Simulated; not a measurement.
# A two-dimensional sheet of Zr₂S₂N of the M2XT2-fcc type: thickness against lattice constant

Program: an electronic-structure code. Level of theory: DFT PBE+D3(BJ), scalar-relativistic, plane waves, PAW. These are calculated values, not measurements.

## 1. The starting structure

Symmetry: P-3m1, No. 164, trigonal system. Conventional cell: a = 3.245 Å, b = 3.245 Å, c = 34.000 Å, α = 90.00°, β = 90.00°, γ = 120.00°. Around Zr (site symmetry 3m) lie 3 N at 2.28 Å and 3 S at 2.66 Å. N (site symmetry -3m) has 6 Zr at 2.28 Å as nearest neighbours. S (site symmetry 3m) is surrounded by 3 Zr at 2.66 Å.

Coordinates:

```cif
data_structure
_symmetry_space_group_name_H-M 'P 1'
_symmetry_Int_Tables_number 1
_cell_length_a 3.2447
_cell_length_b 3.2447
_cell_length_c 34.0000
_cell_angle_alpha 90.000
_cell_angle_beta 90.000
_cell_angle_gamma 120.000
_cell_volume 310.00
loop_
_atom_site_label
_atom_site_type_symbol
_atom_site_fract_x
_atom_site_fract_y
_atom_site_fract_z
_atom_site_occupancy
Zr1 Zr 0.33333 0.66667 0.53848 1
Zr2 Zr 0.66667 0.33333 0.46152 1
N1 N 0.00000 0.00000 0.50000 1
S1 S 0.66667 0.33333 0.59402 1
S2 S 0.33333 0.66667 0.40598 1
```

## 5. Setting up the map

Atoms count from 1 in the order of the input.

The lattice constant and the thickness of a sheet are varied, nothing relaxed.

- lattice constant a of the sheet (both vectors scaled alike): 7 values from 3.238 to 3.579 Å
- thickness: height of S4 above S5, all heights scaled alike: 7 values from 5.352 to 6.096 Å

Nothing else is relaxed. Points are written as (first, second).

(The set-up runs are not shown.)

## 6. The run at (3.238 Å, 5.352 Å)

The sheet is isolated along c: the input cuts the Coulomb interaction between periodic copies.

File input.yaml:

```yaml
crystal:
  lattice:
    - [3.238, 0.0, 0.0]
    - [-1.619, 2.8041902575, 0.0]
    - [0.0, 0.0, 36.587328396]
  atoms:
    - { symbol: Zr, position: [0.3333333333, 0.6666666667, 0.4975117739] }
    - { symbol: Zr, position: [0.6666666667, 0.3333333333, 0.4317717101] }
    - { symbol: "N", position: [0.0, 0.0, 0.464641742] }
    - { symbol: S, position: [0.6666666667, 0.3333333333, 0.5377818186] }
    - { symbol: S, position: [0.3333333333, 0.6666666667, 0.3915016654] }
  periodic: [true, true, false]
basis:
  ecutwfc: 420
kpoints:
  mp_grid: { grid: [12, 12, 1] }
hamiltonian:
  xc: pbe
  dispersion: d3bj
scf:
  occupations: { method: gaussian, width: 0.1 }
output:
  forces: true
  stress: true
  eigenvalues: true
```

On the command line:

```sh
$ dft run input.yaml --threads 1 --pin off --max-ram 3072MiB --backend cpu --events-out ev --progress --plain --runs-dir out
```

Q: Estimate wall time and peak memory on 1 thread of Arm Neoverse V1, shared host.

About 12 s, with a peak of 0.56 GiB.
